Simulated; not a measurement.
Debugging a geometry optimisation of C2H4AlBS, SMILES [CH3][Al]1[BH][C]1=S (the DFT code, driven from Python).

Contents of `c2h4albs.xyz`:
```text
9

C    -0.86620   -1.30660   -1.08660
Al    0.04320   -0.00200    0.10220
B     0.18630    1.12350    1.63150
C     1.51330    1.24010    0.51140
S     2.66870    1.83680    0.08660
H    -1.51890   -1.94840   -0.48970
H    -0.15090   -1.83020   -1.69590
H    -1.54390   -0.67340   -1.78220
H    -0.24320    1.51370    2.70570
```

`opt_c2h4albs.py`
```python
'''Minimum-energy structure of C2H4AlBS.'''

import itertools

import dft as az
from ase.data import atomic_numbers, covalent_radii
import numpy as np
import pandas as pd


def main() -> None:
    system = az.Crystal.molecule_from_extxyz('c2h4albs.xyz')

    setup = system.calculation()
    setup = setup.basis(gaussian='def2-SVP')
    setup = setup.functional('CAM-B3LYP')
    symbols = [site.symbol for site in system.cartesian_sites]
    start = np.array([site.position_ang for site in system.cartesian_sites], dtype=float)
    def progress(event):
        if event['event'] == 'relax_step':
            row = event['data']
            print(f'step {row["step"]:3d}  E = {row["lagrangian_ev"]:.6f} eV  largest force component {row["allowed_force_max_ev_ang"]:.4f} eV/A')


    rep = setup.relax(force_tolerance=0.005, max_steps=30).session().execute(on_event=progress).report
    end = np.array(rep['positions_ang'])

    print('reference energy %16.6f eV' % rep['reference_energy_ev'])
    print('total energy     %16.6f eV' % rep['free_energy_ev'])
    print('occupied orbitals outside the frozen core (up, down):', rep['n_occupied'], ' frozen:', rep['n_frozen'], ' virtual:', rep['n_virtual'])

    # pairs closer than 1.2 times the sum of covalent radii, before or after
    radius = [covalent_radii[atomic_numbers[s]] for s in symbols]
    span = lambda where, i, j: np.linalg.norm(where[i] - where[j])
    bonded = [(i, j) for i, j in itertools.combinations(range(len(symbols)), 2) if min(span(start, i, j), span(end, i, j)) < 1.2 * (radius[i] + radius[j])]
    print('pair        before    after (A)')
    for i, j in bonded:
        print(f'{symbols[i]}{i}-{symbols[j]}{j}'.ljust(10), f'{span(start, i, j):8.4f} {span(end, i, j):8.4f}')

    charges = rep['charge_distribution']
    table = pd.DataFrame({'atom': symbols, 'mulliken': charges['mulliken_charges_e'], 'lowdin': charges['lowdin_charges_e']})
    print(table.round(3).to_string())
    print('dipole (e A):', np.round(charges['dipole_moment_e_ang'], 4) + 0.0)


if __name__ == '__main__':
    main()
```

```console
$ python opt_c2h4albs.py
Traceback (most recent call last):
  File "opt_c2h4albs.py", line 47, in <module>
    main()
    ~~~~^^
  File "opt_c2h4albs.py", line 25, in main
    rep = setup.relax(force_tolerance=0.005, max_steps=30).session().execute(on_event=progress).report
          ^^^^^^^^^^^^^^^^^^^^^^^^^^^^^^^^^^^^^^^^^^^^^^^^^^^^^^^^^^^^^^^^^^
AttributeError: 'dft.Session' object has no attribute 'execute'
```

Find the fault and give the corrected script.

The fault: a session has to be planned before it's executed. The cap on steps that the faulty run carried goes too. The change:

```diff
--- before
+++ after
@@ -24,3 +24,3 @@
 
-    rep = setup.relax(force_tolerance=0.005, max_steps=30).session().execute(on_event=progress).report
+    rep = setup.relax(force_tolerance=0.005).session().plan().execute(on_event=progress).report
     end = np.array(rep['positions_ang'])
```

The mended script runs so:

```console
$ python opt_c2h4albs.py
step   1  E = -20232.619953 eV  largest force component 15.9133 eV/A
step   2  E = -20235.041644 eV  largest force component 7.0353 eV/A
step   3  E = -20236.168338 eV  largest force component 2.3010 eV/A
step   4  E = -20236.386415 eV  largest force component 1.2788 eV/A
step   5  E = -20236.587120 eV  largest force component 0.8133 eV/A
step   6  E = -20236.656116 eV  largest force component 0.8659 eV/A
step   7  E = -20236.710915 eV  largest force component 0.6289 eV/A
step   8  E = -20236.785717 eV  largest force component 0.3842 eV/A
step   9  E = -20236.865092 eV  largest force component 0.5946 eV/A
step  10  E = -20237.027116 eV  largest force component 0.7421 eV/A
step  11  E = -20237.102871 eV  largest force component 1.0032 eV/A
step  12  E = -20237.203419 eV  largest force component 0.5831 eV/A
step  13  E = -20237.314810 eV  largest force component 0.7963 eV/A
step  14  E = -20237.315301 eV  largest force component 1.1442 eV/A
step  15  E = -20237.170148 eV  largest force component 4.3618 eV/A
step  16  E = -20237.394015 eV  largest force component 0.1646 eV/A
step  17  E = -20237.400631 eV  largest force component 0.0899 eV/A
step  18  E = -20237.401986 eV  largest force component 0.0278 eV/A
step  19  E = -20237.402053 eV  largest force component 0.0023 eV/A
reference energy    -20237.402177 eV
total energy        -20237.402177 eV
occupied orbitals outside the frozen core (up, down): [25, 25]  frozen: 0  virtual: [73, 73]
pair        before    after (A)
C0-Al1       1.9855   1.9286
C0-H5        1.0928   1.0990
C0-H6        1.0757   1.1005
C0-H7        1.1593   1.1010
Al1-B2       1.9042   2.3198
Al1-C3       1.9676   1.9198
Al1-S4       3.2054   2.1883
B2-C3        1.7404   1.3409
B2-H8        1.2209   1.1854
C3-S4        1.3680   1.7835
  atom  mulliken  lowdin
0    C    -0.347  -0.106
1   Al     0.634   0.217
2    B    -0.426  -0.356
3    C     0.059  -0.125
4    S    -0.195   0.245
5    H     0.075   0.029
6    H     0.073   0.032
7    H     0.073   0.033
8    H     0.053   0.030
dipole (e A): [-0.5664 -0.638  -0.3567]
```

Total energies depend on the basis set; only differences at equal settings carry meaning. The end point is the stationary point reached from this start; no frequency run checks that it is a minimum, and the basis set is modest. The Löwdin charges here are taken after orthogonalising the functions within each atom; they differ from plain Löwdin charges, and their signs can be unphysical. The bonding changed during the relaxation, so the end is another isomer than the start names. Run time: 2.1 min on 1 thread of Arm Neoverse V1, on a shared host, peak memory 0.35 GiB.
